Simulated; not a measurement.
# Li3Lu: one candidate of a structure search, part 2 of 2

Where does this trial cell of Li3Lu go when cell and atoms are let free?

DFT PBE, scalar-relativistic, plane waves, PAW. Earlier steps stand in the parts before.

**4. Final relaxation**

The end of the coarse run is made exact in the group found at a tolerance of 0.06 Å and reduced to its primitive cell.

Input file input.yaml:

```yaml
crystal:
  lattice:
    - [4.0668968862, 0.0, 0.0]
    - [0.0, 4.0668968862, 0.0]
    - [0.0, 0.0, 5.872868095]
  atoms:
    - { symbol: Li, position: [0.5, 0.5, 0.5] }
    - { symbol: Li, position: [0.0, 0.0, 0.0] }
    - { symbol: Li, position: [0.0, 0.0, 0.5] }
    - { symbol: Lu, position: [0.5, 0.5, 0.0] }
basis:
  ecutwfc: 420
kpoints:
  mp_grid: { grid: [12, 12, 8] }
hamiltonian:
  xc: pbe
scf:
  occupations: { method: gaussian, width: 0.1 }
output:
  forces: true
  stress: true
  eigenvalues: true
  write_density: true
  write_potential: true
  elf: true
  volumetric_format: npy
relax:
  adjacent_minimum: "off"
  f_tol: 0.01
  max_steps: 80
  cell: { stress_tol: 0.05 }
```

On the command line:

```
> dft run input.yaml --threads 1 --pin off --max-ram 2560MiB --backend cpu --events-out ev --progress --plain --runs-dir out
```

Output, shortened:

```text
Warning: RAYON_NUM_THREADS=1 ignored (pool sized by the plan → 1); use --threads N
[...]
Pseudopotentials: kind: paw
Pseudopotential: Li, paw, valence charge 3, recommended cutoff 420 eV (normal), Li.paw
Pseudopotential: Lu, paw, valence charge 25, recommended cutoff 420 eV (normal), Lu.paw
Functional definition: PBE
[...]
Crystal: 4 atoms, lattice volume = 97.135 Å³
Basis set: ecut = 420 eV, 1891 PW (Γ), exchange–correlation on 60×60×80 points (8 copies of the dense FFT grid, shifted against one another)
Bands: 21, of which v1, the nominal top of the filled ones, is band 17 counted from 1 (16 counted from 0)
Symmetry: 16 space group operations
Space group: P4/mmm (ITA 123), of the structure as read, at distance tolerance 4.6e-5 Å
k-points: 140 of 1152
[...]
SCF iter   1: F=—  HF=-15344.656477 eV  |F-HF|=—  |Δ(HF+E_count)|=         —  Δρ=3.33e-3  dr2=2.08e-2  ethr=1.77e-3  ⟨swp⟩=5.2  Hψ=13275  notcnv=0
[...]
  atom   4  Lu    -0.00000000    -0.00000000    -0.00000000
[...]
--- Stress (GPa, compression-positive) ---
        0.011390      -0.000000       0.000000
       -0.000000       0.011390       0.000000
        0.000000       0.000000       0.046139
  P = ⅓ Tr σ = 0.0230 GPa (0.230 kbar)
--- Band table (eV; the first three rows and the last of 140) ---
[... band rows left out ...]
[...]
--- Relaxed structure (2 steps of the walk, 2 accepted, 1 SCFs on fresh bases) ---
  F+E_penalty+E_count = -15344.65329176 eV   max|allowed force component| = 6.466e-29 eV/Å   (the final SCF, on the basis selected at the relaxed cell)
  cell:  # Å, volume = 97.9908 Å³
    - [4.081117102657765, -3.407805395273897e-34, 0.0]
    - [-3.407805395273897e-34, 4.081117102657765, 0.0]
    - [0.0, 0.0, 5.883385438225908]
  atoms:
    - { symbol: Li, position: [0.5, 0.5, 0.5000000000000001] }
    - { symbol: Li, position: [-2.682287719820583e-36, 2.774780399814397e-37, 0.0] }
    - { symbol: Li, position: [-3.052258439795836e-36, -9.249267999381322e-38, 0.5000000000000001] }
    - { symbol: Lu, position: [0.5, 0.5, 0.0] }
```

Run time: 2.2 min. Hardware: 1 thread of Intel Xeon at 2.50GHz (Skylake/Cascade Lake), shared host; peak memory 0.56 GiB.

Relaxation path:

| step | energy from step 1 (eV/cell) | largest force component (eV/Å) | pressure (GPa) | volume (Å³) |
| --- | --- | --- | --- | --- |
| 1 | 0.0000 | 0.0000 | 0.18 | 97.14 |
| 2 | -0.0005 | 0.0000 | 0.02 | 97.99 |
| 3 | -0.0006 | 0.0000 | 0.02 | 97.99 |

Step 1 is the start. Step 3 repeats the geometry before it on a plane-wave basis chosen anew for that cell, so its energy need not be comparable with the rows above.

|  | before | after | change |
| --- | --- | --- | --- |
| a (Å) | 4.067 | 4.081 | +0.3 % |
| b (Å) | 4.067 | 4.081 | +0.3 % |
| c (Å) | 5.873 | 5.883 | +0.2 % |
| volume (Å³/atom) | 24.28 | 24.50 | +0.9 % |
| shortest distance (Å) | 2.876 | 2.886 | +0.3 % |
| space group (0.01 Å) | P4/mmm | P4/mmm | same |

The run keeps the 16 symmetry operations of the start, so it could not have lowered the symmetry.

Density in a lattice plane of the grid's cell (edges 4.08 and 5.88 Å, at 0.500 of the third edge), which holds Li and Lu.

Ten even steps from '0' (0.04 e/Å³) to '9' (42.25 e/Å³):
```
0000001454100000
0000000111000000
0000000000000000
0000000000000000
0000000000000000
0000000000000000
0000000000000000
0000000000000000
0000000000000000
0000000111000000
0000000000000000
0000000000000000
0000000000000000
0000000000000000
0000000000000000
0000000000000000
0000000000000000
0000000111000000
0000001454100000
0000002797200000
```
Columns run along the first of these edges and rows up along the second, over one cell in 16 and 20 even steps from the bottom left corner. Atoms in the plane (fractional): Li at (0.50, 0.50), Lu at (0.50, 0.00).

ELF in the same plane.

Ten even steps from ' ' (0.02) to '@' (0.98):
```
++==::  ::**%%%%%%%%%%**::  ::==
++==::....--**%%%%%%**--....::==
++++--......::======::......--++
++++==--..              ..--==++
**++++==--::..      ..::--==++++
++++++++==--::......::--==++++++
++++++++==::          ::==++++++
++++++==::      ..      ::==++++
++++++==..  ::%%@@%%::  ..==++++
++++++--    ++@@@@@@++    --++++
++++++==..  ::%%@@%%::  ..==++++
++++++==::      ..      ::==++++
++++++++==::          ::==++++++
++++++++==--::......::--==++++++
**++++==--::..      ..::--==++++
++++==--..              ..--==++
++++--......::======::......--++
++==::....--**%%%%%%**--....::==
++==::  ::**%%%%%%%%%%**::  ::==
++==..  ::**%%%%%%%%%%**::  ..==
```
Columns run along the first of these edges and rows up along the second, over one cell in 16 and 20 even steps from the bottom left corner. Atoms in the plane (fractional): Li at (0.50, 0.50), Lu at (0.50, 0.00).

Both are smooth fields of the valence electrons: close to the nuclei they are not physical.

The highest ELF values outside the cores: 0.63 beside Li, off the lines to its neighbours, 1.7 Å from Li; 0.58 between the atoms, 2.0 Å from Li.

**5. Variant: xc_grid 1, mp_grid.shift [0.5, 0.5, 0.5]**

Input file input.yaml:

```yaml
crystal:
  lattice:
    - [4.0811171027, 0.0, 0.0]
    - [0.0, 4.0811171027, 0.0]
    - [0.0, 0.0, 5.8833854382]
  atoms:
    - { symbol: Li, position: [0.5, 0.5, 0.5] }
    - { symbol: Li, position: [0.0, 0.0, 0.0] }
    - { symbol: Li, position: [0.0, 0.0, 0.5] }
    - { symbol: Lu, position: [0.5, 0.5, 0.0] }
basis:
  ecutwfc: 420
  xc_grid: 1
kpoints:
  mp_grid: { grid: [12, 12, 8], shift: [0.5, 0.5, 0.5] }
hamiltonian:
  xc: pbe
scf:
  occupations: { method: gaussian, width: 0.1 }
output:
  forces: true
  eigenvalues: true
  stress: true
```

On the command line:

```
> dft run input.yaml --threads 1 --pin off --max-ram 2560MiB --backend cpu --events-out ev --progress --plain --runs-dir out
```

Output, shortened:

```text
Warning: RAYON_NUM_THREADS=1 ignored (pool sized by the plan → 1); use --threads N
[...]
Pseudopotentials: kind: paw
Pseudopotential: Li, paw, valence charge 3, recommended cutoff 420 eV (normal), Li.paw
Pseudopotential: Lu, paw, valence charge 25, recommended cutoff 420 eV (normal), Lu.paw
Functional definition: PBE
[...]
Crystal: 4 atoms, lattice volume = 97.991 Å³
Basis set: ecut = 420 eV, 1907 PW (Γ)
Bands: 21, of which v1, the nominal top of the filled ones, is band 17 counted from 1 (16 counted from 0)
Symmetry: 16 space group operations
Space group: P4/mmm (ITA 123), of the structure as read, at distance tolerance 4.6e-5 Å
k-points: 84 of 1152
[...]
SCF iter   1: F=—  HF=-15344.656493 eV  |F-HF|=—  |Δ(HF+E_count)|=         —  Δρ=3.32e-3  dr2=2.26e-2  ethr=1.77e-3  ⟨swp⟩=5.2  Hψ=8193  notcnv=0
[...]
SCF iter   9: F=-15344.652469 eV  HF=-15344.652469 eV  |F-HF|=2.11e-9  |Δ(HF+E_count)|=   4.95e-8  Δρ=2.38e-6  dr2=4.72e-9  ethr=1.90e-10  ⟨swp⟩=5.1  Hψ=7284  notcnv=0
[...]
SCF converged after 9 iterations
Free energy (F): -15344.652469 eV
[...]
E sigma→0 (E₀):  -15344.642922 eV
Entropy (-TS):   -0.019094 eV (-4.774 meV/atom)
Fermi energy:    4.513546 eV
[...]
--- Forces (eV/Å), atoms counted from 1 ---
  atom   1  Li     0.00000000     0.00000000     0.00000000
  atom   2  Li    -0.00000000     0.00000000     0.00000000
  atom   3  Li     0.00000000     0.00000000     0.00000000
  atom   4  Lu     0.00000000     0.00000000     0.00000000
[...]
--- Stress (GPa, compression-positive) ---
       -0.043244       0.000000       0.000000
        0.000000      -0.043244       0.000000
        0.000000       0.000000       0.113496
  P = ⅓ Tr σ = 0.0090 GPa (0.090 kbar)
--- Band table (eV; the first three rows and the last of 84) ---
  k-point 0: bands = ["-52.8519", "-42.4543", "-41.9228", "-41.7007", "-23.5502", "-23.4392", "-23.4391", "-1.5840", "-1.5674", "-1.5674", "-1.5462", "-1.5452", "-1.5353", "-1.5352", "0.1804", "3.6549", "4.2448", "4.7219", "6.8310", "6.8689", "7.1013"]
[...]
```

Wall time 19 s (1 thread of Intel Xeon at 2.50GHz (Skylake/Cascade Lake), shared host); peak memory 0.45 GiB.

```
    run     ending  energy change  pressure (GPa)  gap (eV)  force (eV/Å)  cycles     time
 step 4  converged              0             0.0      0.00          0.00       -  2.2 min
variant  converged  +0.2 meV/atom             0.0      0.00          0.00       9     19 s
```

Changing the numerical grids and k-point mesh hardly moves the energy: +0.2 meV/atom.

**6. What came out**

The summary covers parts 1 to 2. Changes of volume or cell count from the first structure of part 1.

| quantity | value |
| --- | --- |
| symmetry at the end (tolerance 0.05 Å) | space group P4/mmm (No. 123) |
| conventional cell | a = 4.081 Å, b = 4.081 Å, c = 5.883 Å, α = 90.00°, β = 90.00°, γ = 90.00° |
| volume | 24.50 Å³/atom |
| energy over the elements | +0.46 eV/atom |
| gap on the mesh | none (metal) |

In words: The space group P4/mmm (No. 123) is kept, and the volume per atom grows by 39.4 % from the first guess. With a positive formation energy it can't be a ground state. No finished test with a distortion of lower symmetry is shown, so the end may be a saddle point. The runs treat Lu without spin-orbit coupling.
